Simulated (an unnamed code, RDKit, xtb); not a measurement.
# C5H9NO: which of the isomers drawn lies lowest?, part 2 of 2

A sample of isomers of C5H9NO is drawn. Aim: find which of them has the lowest free energy at 298.15 K, then its properties. The sample is small against all isomers, and the most stable one of this formula need not be in it.

xtb, the unnamed code and PySCF; isolated molecules. Earlier steps stand in the parts before.

## (6) Ranking at r2SCAN-D4/def2-SVP

```
label     spin  r2SCAN-D4/def2-SVP (kcal/mol)  r2SCAN-D4/def2-SVP, relaxed (kcal/mol)     time
c398a  singlet                            0.0                                     0.0  2.1 min
c488a  singlet                           15.5                                    14.7     81 s
c853d  singlet                           24.9                                    23.4     61 s
c509d  singlet                           24.7                                    24.4     61 s
```

c398a: Bond lengths: C1–C2 1.338 Å, C2–C3 1.496 Å, C3–C4 1.529 Å, C4–C5 1.525 Å, C5–N6 1.364 Å, C5–O7 1.219 Å, C1–H8 1.094 Å, C1–H9 1.096 Å, C2–H10 1.100 Å, C3–H11 1.105 Å, C3–H12 1.103 Å, C4–H13 1.107 Å, C4–H14 1.104 Å, N6–H15 1.013 Å, N6–H16 1.011 Å. Some angles: C1–C2–C3 125.5°, C2–C3–C4 112.6°, C3–C4–C5 112.0°, C4–C5–N6 114.8°, C4–C5–O7 122.7°, N6–C5–O7 122.5°, C1–C2–H10 118.8°, C3–C2–H10 115.8°, C2–C1–H8 121.6°, C2–C1–H9 121.3°.

c488a: Bond lengths: C1–C2 1.338 Å, C2–C3 1.497 Å, C3–C4 1.539 Å, C4–C5 1.505 Å, C5–N6 1.273 Å, C5–O7 1.351 Å, C1–H8 1.094 Å, C1–H9 1.096 Å, C2–H10 1.100 Å, C3–H11 1.104 Å, C3–H12 1.104 Å, C4–H13 1.101 Å, C4–H14 1.105 Å, N6–H15 1.022 Å, O7–H16 0.973 Å. Some angles: C1–C2–C3 125.3°, C2–C3–C4 112.2°, C3–C4–C5 112.8°, C4–C5–N6 129.3°, C4–C5–O7 111.3°, N6–C5–O7 119.4°, C1–C2–H10 119.0°, C3–C2–H10 115.8°, C2–C1–H8 121.6°, C2–C1–H9 121.3°.

c853d: Bond lengths: C1–C2 1.342 Å, C2–C3 1.505 Å, C3–C4 1.510 Å, C4–C5 1.360 Å, C5–N6 1.380 Å, C5–O7 1.353 Å, C1–H8 1.094 Å, C1–H9 1.097 Å, C2–H10 1.099 Å, C3–H11 1.104 Å, C3–H12 1.109 Å, C4–H13 1.093 Å, N6–H14 1.013 Å, N6–H15 1.016 Å, O7–H16 0.975 Å. Some angles: C1–C2–C3 125.3°, C2–C3–C4 112.8°, C3–C4–C5 122.7°, C4–C5–N6 125.4°, C4–C5–O7 124.1°, N6–C5–O7 110.4°, C1–C2–H10 119.3°, C3–C2–H10 115.3°, C2–C1–H8 121.7°, C2–C1–H9 121.1°.

c509d: Bond lengths: C1–C2 1.341 Å, C2–C3 1.506 Å, C3–C4 1.509 Å, C4–C5 1.358 Å, C5–N6 1.378 Å, C5–O7 1.359 Å, C1–H8 1.098 Å, C1–H9 1.094 Å, C2–H10 1.099 Å, C3–H11 1.104 Å, C3–H12 1.108 Å, C4–H13 1.094 Å, N6–H14 1.017 Å, N6–H15 1.015 Å, O7–H16 0.966 Å. Some angles: C1–C2–C3 125.2°, C2–C3–C4 112.6°, C3–C4–C5 122.0°, C4–C5–N6 125.1°, C4–C5–O7 124.0°, N6–C5–O7 110.9°, C1–C2–H10 119.3°, C3–C2–H10 115.4°, C2–C1–H8 121.0°, C2–C1–H9 121.8°.

## (7) Are they minima? Harmonic frequencies

The lowest few go on as finalists. In this search the thermal terms come from GFN2-xTB at its own nearest minimum. The first, c398a:

start.xyz reads:

```xyz
16
c398a
C     -2.230435    -4.281827    -0.070750
C     -2.344109    -3.002296    -0.444672
C     -1.379867    -1.909871    -0.105172
C     -0.771409    -1.256922    -1.346187
C      0.038139    -0.012593    -0.997709
N      1.002911     0.315344    -1.904610
O     -0.172469     0.651766     0.002141
H     -2.977479    -5.029931    -0.352178
H     -1.386921    -4.622947     0.540640
H     -3.206851    -2.704883    -1.059653
H     -1.884096    -1.111245     0.467665
H     -0.577062    -2.295591     0.545871
H     -1.577165    -0.935825    -2.034190
H     -0.158095    -1.979634    -1.912604
H      1.534353     1.165243    -1.754956
H      1.168332    -0.228097    -2.740893
```

Started as:

```console
$ xtb start.xyz --gfn 2 --ohess tight
```

What it wrote, cut to the lines that bear on the results:

```text
* xtb version 6.7.1
[...]
          :  # basis functions                  37          :
[...]
          :  # electrons                        40          :
[...]
          :  Hamiltonian                  GFN2-xTB          :
[...]
          :  net charge                          0          :
          :  unpaired electrons                  0          :
[...]
   *** convergence criteria satisfied after 12 iterations ***
[...]
   *** GEOMETRY OPTIMIZATION CONVERGED AFTER 15 ITERATIONS ***
[...]
   *** convergence criteria satisfied after 3 iterations ***
[...]
         ::                     SUMMARY                     ::
         :::::::::::::::::::::::::::::::::::::::::::::::::::::
         :: total energy             -22.252944112719 Eh    ::
         :: gradient norm              0.000215358786 Eh/a0 ::
         :: HOMO-LUMO gap              5.078662655343 eV    ::
         ::.................................................::
         :: SCC energy               -22.570010042208 Eh    ::
         :: -> isotropic ES            0.041935383133 Eh    ::
         :: -> anisotropic ES          0.004658331051 Eh    ::
         :: -> anisotropic XC          0.010749054240 Eh    ::
         :: -> dispersion             -0.009152473034 Eh    ::
         :: repulsion energy           0.317065929489 Eh    ::
         :: add. restraining           0.000000000000 Eh    ::
         :: total charge              -0.000000000000 e     ::
         :::::::::::::::::::::::::::::::::::::::::::::::::::::
[...]
        20        2.0000           -0.3931765             -10.6989 (HOMO)
        21                         -0.2065392              -5.6202 (LUMO)
[...]
molecular dipole:
                 x           y           z       tot (Debye)
 q only:        0.326      -0.329      -1.198
   full:        0.420      -0.376      -1.522       4.126
molecular quadrupole (traceless):
[...]
          | TOTAL ENERGY              -22.252944112727 Eh   |
          | TOTAL ENTHALPY            -22.111648604487 Eh   |
          | TOTAL FREE ENERGY         -22.154589224882 Eh   |
          | GRADIENT NORM               0.000215520063 Eh/α |
[...]
```

## (8) Thermal terms of the finalists

As xtb prints them, at 298.15 K, with its own treatment of low modes:

| label | SMILES | spin | lowest mode (cm⁻¹) | zero-point (kcal/mol) | G − E (kcal/mol) |
| --- | --- | --- | --- | --- | --- |
| c398a | C=CCCC(N)=O | singlet | 29 | 82.7 | 61.7 |
| c488a | C=CCCC(=N)O | singlet | 29 | 83.2 | 62.4 |
| c853d | C=CC/C=C(/N)O | singlet | 48 | 82.4 | 61.9 |
| c509d | C=CC/C=C(\N)O | singlet | 64 | 82.5 | 62.1 |

## (9) The final energy

Each finalist gets a single point at CCSD(T)/def2-SVP + MP2/def2-TZVPP - MP2/def2-SVP.

c398a, CCSD(T)/def2-SVP:

input.yaml reads:

```yaml
crystal:
  periodic: [false, false, false]
  atoms:
    - {symbol: C, position_ang: [-2.230435, -4.281827, -0.070750]}
    - {symbol: C, position_ang: [-2.344109, -3.002296, -0.444672]}
    - {symbol: C, position_ang: [-1.379867, -1.909871, -0.105172]}
    - {symbol: C, position_ang: [-0.771409, -1.256922, -1.346187]}
    - {symbol: C, position_ang: [0.038139, -0.012593, -0.997709]}
    - {symbol: N, position_ang: [1.002911, 0.315344, -1.904610]}
    - {symbol: O, position_ang: [-0.172469, 0.651766, 0.002141]}
    - {symbol: H, position_ang: [-2.977479, -5.029931, -0.352178]}
    - {symbol: H, position_ang: [-1.386921, -4.622947, 0.540640]}
    - {symbol: H, position_ang: [-3.206851, -2.704883, -1.059653]}
    - {symbol: H, position_ang: [-1.884096, -1.111245, 0.467665]}
    - {symbol: H, position_ang: [-0.577062, -2.295591, 0.545871]}
    - {symbol: H, position_ang: [-1.577165, -0.935825, -2.034190]}
    - {symbol: H, position_ang: [-0.158095, -1.979634, -1.912604]}
    - {symbol: H, position_ang: [1.534353, 1.165243, -1.754956]}
    - {symbol: H, position_ang: [1.168332, -0.228097, -2.740893]}
basis:
  gaussian:
    orbitals: def2-SVP
correlation:
  method: ccsd_t
  frozen_orbitals: {O: 1, C: 1, H: 0, "N": 1}
```

Started as:

```console
$ dft run input.yaml --threads 2 --pin off --max-ram 5220MiB --events-out events.jsonl --progress --plain --runs-dir runs
```

What it wrote, cut to the lines that bear on the results:

```text
Warning: RAYON_NUM_THREADS=2 ignored (pool sized by the plan → 2); use --threads N
Functional definition: HF
  name "HF"
[...]
1471 factors; integrals over basis functions are off by at most 1.2e-3 eV
[...]
mean field -8807.01275118 eV, -323.6517489983 hartree, gradient 6.3e-6 eV, S^2 0.000000; 0 other end points of the search recorded, 0 dependent functions left out
7 core orbitals not correlated: weight in the atoms' cores, before any rotation towards them, 1.000 or more for the frozen orbitals, at most 0.000 for the correlated occupied ones
reference -8807.01275118 eV, -323.6517489983 hartree; 20, 20 occupied and 116, 116 virtual orbitals, 1471 factors
second order -27.92111624 eV of doubles, -0.00000000 eV of singles
cycle   1  -28.64557949 eV  change   -7.2e-1 eV  update   1.3e-1
[...]
cycle   9  -29.59767890 eV  change    6.5e-6 eV  update   3.4e-5
perturbative correction -1.00100091 eV, -0.0367861048 hartree
Total energy: -8837.61143099 eV, -324.7762297408 hartree
```

Run time: 75 s. Hardware: 2 threads of Arm Neoverse V1, shared host; peak memory 1.3 GiB.

## (10) c398a at MP2/def2-TZVPP

Changes to input.yaml since step 9:

```diff
@@ -1 +1,4 @@
+basis:
+  gaussian:
+    orbitals: def2-TZVPP
 crystal:
@@ -19,7 +22,5 @@
     - {symbol: H, position_ang: [1.168332, -0.228097, -2.740893]}
-basis:
-  gaussian:
-    orbitals: def2-SVP
+total_charge: 0
 correlation:
-  method: ccsd_t
+  method: mp2
   frozen_orbitals: {O: 1, C: 1, H: 0, "N": 1}
```

Started as:

```console
$ dft run input.yaml --threads 2 --pin off --max-ram 5220MiB --events-out events.jsonl --progress --plain --runs-dir runs
```

What it wrote:

```text
Warning: RAYON_NUM_THREADS=2 ignored (pool sized by the plan → 2); use --threads N
[... 2 set-up lines as earlier in the session ...]
  exchange = exact_x
  correlation = 0
2049 factors; integrals over basis functions are off by at most 8.9e-4 eV
mean field evaluation 1: about -8810.6352 eV, gradient 5.1e1 eV
mean field evaluation 2: about -8810.9845 eV, gradient 5.1e1 eV
mean field evaluation 4: about -8816.9236 eV, gradient 6.9e0 eV
mean field evaluation 8: about -8817.0581 eV, gradient 5.0e-1 eV
mean field evaluation 16: about -8817.0598 eV, gradient 2.7e-6 eV
mean field -8817.05976760 eV, -324.0209700414 hartree, gradient 2.7e-6 eV, S^2 0.000000; 0 other end points of the search recorded, 0 dependent functions left out
7 core orbitals not correlated: weight in the atoms' cores, before any rotation towards them, 1.000 or more for the frozen orbitals, at most 0.000 for the correlated occupied ones
reference -8817.05976760 eV, -324.0209700414 hartree; 20, 20 occupied and 316, 316 virtual orbitals, 2049 factors
second order -34.36665650 eV of doubles, -0.00000000 eV of singles
Total energy: -8851.42642410 eV, -325.2839213733 hartree
```

Wall time 19 s (2 threads of Arm Neoverse V1, shared host); peak memory 1.1 GiB.

## (11) c488a at CCSD(T)/def2-SVP

input.yaml reads:

```yaml
crystal:
  periodic: [false, false, false]
  atoms:
    - {symbol: C, position_ang: [0.024934, -4.219793, 0.254921]}
    - {symbol: C, position_ang: [-0.486739, -3.167366, -0.392935]}
    - {symbol: C, position_ang: [0.075776, -1.780125, -0.368252]}
    - {symbol: C, position_ang: [-0.917365, -0.759943, 0.216197]}
    - {symbol: C, position_ang: [-0.386838, 0.648599, 0.197062]}
    - {symbol: N, position_ang: [-0.221382, 1.460881, 1.162853]}
    - {symbol: O, position_ang: [-0.056168, 1.032467, -1.055137]}
    - {symbol: H, position_ang: [-0.437960, -5.209212, 0.196118]}
    - {symbol: H, position_ang: [0.932525, -4.127671, 0.862743]}
    - {symbol: H, position_ang: [-1.400813, -3.302012, -0.989974]}
    - {symbol: H, position_ang: [1.013183, -1.761071, 0.213933]}
    - {symbol: H, position_ang: [0.327673, -1.457397, -1.393919]}
    - {symbol: H, position_ang: [-1.183293, -1.032829, 1.249131]}
    - {symbol: H, position_ang: [-1.848138, -0.781926, -0.379709]}
    - {symbol: H, position_ang: [-0.509505, 1.034034, 2.045280]}
    - {symbol: H, position_ang: [0.282665, 1.940239, -0.966054]}
basis:
  gaussian:
    orbitals: def2-SVP
correlation:
  method: ccsd_t
  frozen_orbitals: {O: 1, C: 1, H: 0, "N": 1}
```

Started as:

```console
$ dft run input.yaml --threads 2 --pin off --max-ram 5220MiB --events-out events.jsonl --progress --plain --runs-dir runs
```

What it wrote, cut to the lines that bear on the results:

```text
Warning: RAYON_NUM_THREADS=2 ignored (pool sized by the plan → 2); use --threads N
[... 2 set-up lines as earlier in the session ...]
[...]
1473 factors; integrals over basis functions are off by at most 1.5e-3 eV
[...]
mean field -8806.37666346 eV, -323.6283732058 hartree, gradient 1.4e-6 eV, S^2 0.000000; 0 other end points of the search recorded, 0 dependent functions left out
7 core orbitals not correlated: weight in the atoms' cores, before any rotation towards them, 1.000 or more for the frozen orbitals, at most 0.000 for the correlated occupied ones
reference -8806.37666346 eV, -323.6283732058 hartree; 20, 20 occupied and 116, 116 virtual orbitals, 1473 factors
second order -27.98113425 eV of doubles, -0.00000000 eV of singles
cycle   1  -28.75745859 eV  change   -7.8e-1 eV  update   1.2e-1
[...]
cycle   9  -29.69224276 eV  change   -9.4e-7 eV  update   2.4e-5
perturbative correction -1.00670498 eV, -0.0369957257 hartree
Total energy: -8837.07561120 eV, -324.7565387268 hartree
```

Wall time 71 s (2 threads of Arm Neoverse V1, shared host); peak memory 1.3 GiB.

## (12) Putting it together

Energies in kcal/mol from c398a; G adds the thermal terms to the CCSD(T)/def2-SVP + MP2/def2-TZVPP - MP2/def2-SVP energy. The columns left of the relaxed level are at the tight-binding geometries.

| label | SMILES | spin | GFN2-xTB | HF/STO-3G | r2SCAN-D4/def2-SVP | r2SCAN-D4/def2-SVP, relaxed | HF/def2-SVP | MP2/def2-SVP | CCSD(T)/def2-SVP + MP2/def2-TZVPP - MP2/def2-SVP | G | share at equilibrium | T1 |
| --- | --- | --- | --- | --- | --- | --- | --- | --- | --- | --- | --- | --- |
| c398a | C=CCCC(N)=O | singlet | 0.0 | 0.0 | 0.0 | 0.0 | 0.0 | 0.0 | 0.0 | 0.0 | 100.0 % | 0.013 |
| c488a | C=CCCC(=N)O | singlet | 9.3 | 6.6 | 15.5 | 14.7 | 14.7 | 13.3 | 10.5 | 11.2 | < 0.1 % | 0.012 |
| c853d | C=CC/C=C(/N)O | singlet | 19.2 | 23.1 | 24.9 | 23.4 | 28.2 | 25.3 | 22.2 | 22.4 | < 0.1 % | 0.012 |
| c509d | C=CC/C=C(\N)O | singlet | 19.0 | 22.4 | 24.7 | 24.4 | 28.1 | 25.9 | 22.5 | 22.9 | < 0.1 % | 0.011 |

Lowest found: c398a, `C=CCCC(N)=O`, a singlet. Bond lengths: C1–C2 1.338 Å, C2–C3 1.496 Å, C3–C4 1.529 Å, C4–C5 1.525 Å, C5–N6 1.364 Å, C5–O7 1.219 Å, C1–H8 1.094 Å, C1–H9 1.096 Å, C2–H10 1.100 Å, C3–H11 1.105 Å, C3–H12 1.103 Å, C4–H13 1.107 Å, C4–H14 1.104 Å, N6–H15 1.013 Å, N6–H16 1.011 Å. Some angles: C1–C2–C3 125.5°, C2–C3–C4 112.6°, C3–C4–C5 112.0°, C4–C5–N6 114.8°, C4–C5–O7 122.7°, N6–C5–O7 122.5°, C1–C2–H10 118.8°, C3–C2–H10 115.8°, C2–C1–H8 121.6°, C2–C1–H9 121.3°.

```xyz
16

C    -2.2304   -4.2818   -0.0707
C    -2.3441   -3.0023   -0.4447
C    -1.3799   -1.9099   -0.1052
C    -0.7714   -1.2569   -1.3462
C     0.0381   -0.0126   -0.9977
N     1.0029    0.3153   -1.9046
O    -0.1725    0.6518    0.0021
H    -2.9775   -5.0299   -0.3522
H    -1.3869   -4.6229    0.5406
H    -3.2069   -2.7049   -1.0597
H    -1.8841   -1.1112    0.4677
H    -0.5771   -2.2956    0.5459
H    -1.5772   -0.9358   -2.0342
H    -0.1581   -1.9796   -1.9126
H     1.5344    1.1652   -1.7550
H     1.1683   -0.2281   -2.7409
```

## (13) Outcome

The summary covers parts 1 to 2.

| quantity | value |
| --- | --- |
| lowest structure found | C=CCCC(N)=O, singlet |
| next finalist | C=CCCC(=N)O, singlet, 11.2 kcal/mol higher in G |
| share at equilibrium, among the finalists | 100.0 % |
| funnel | 16 starts, 15 minima at GFN2-xTB from these starts (17 with those found later), 10 screening runs, 4 relaxed, 4 ranked |

The search ends on `C=CCCC(N)=O`. The margin of 11.2 kcal/mol over the next finalist is beyond the usual error of the last level; it says nothing of structures that weren't ranked. With 7 minima in the window unscreened, the next finalist need not be the second lowest, and margin and share hold for the finalists alone. GFN2-xTB, HF/STO-3G, r2SCAN-D4/def2-SVP, r2SCAN-D4/def2-SVP, relaxed, HF/def2-SVP and MP2/def2-SVP already put its bonding pattern lowest among the structures in one piece. 7 minima inside the window were never screened. The search is not exhaustive (a finite list of starts, one conformer a finalist), so a lower isomer can't be ruled out. Only 4 drawn patterns were tried, so whole families of isomers are missing, and the result ranks only the part of this sample that was screened.
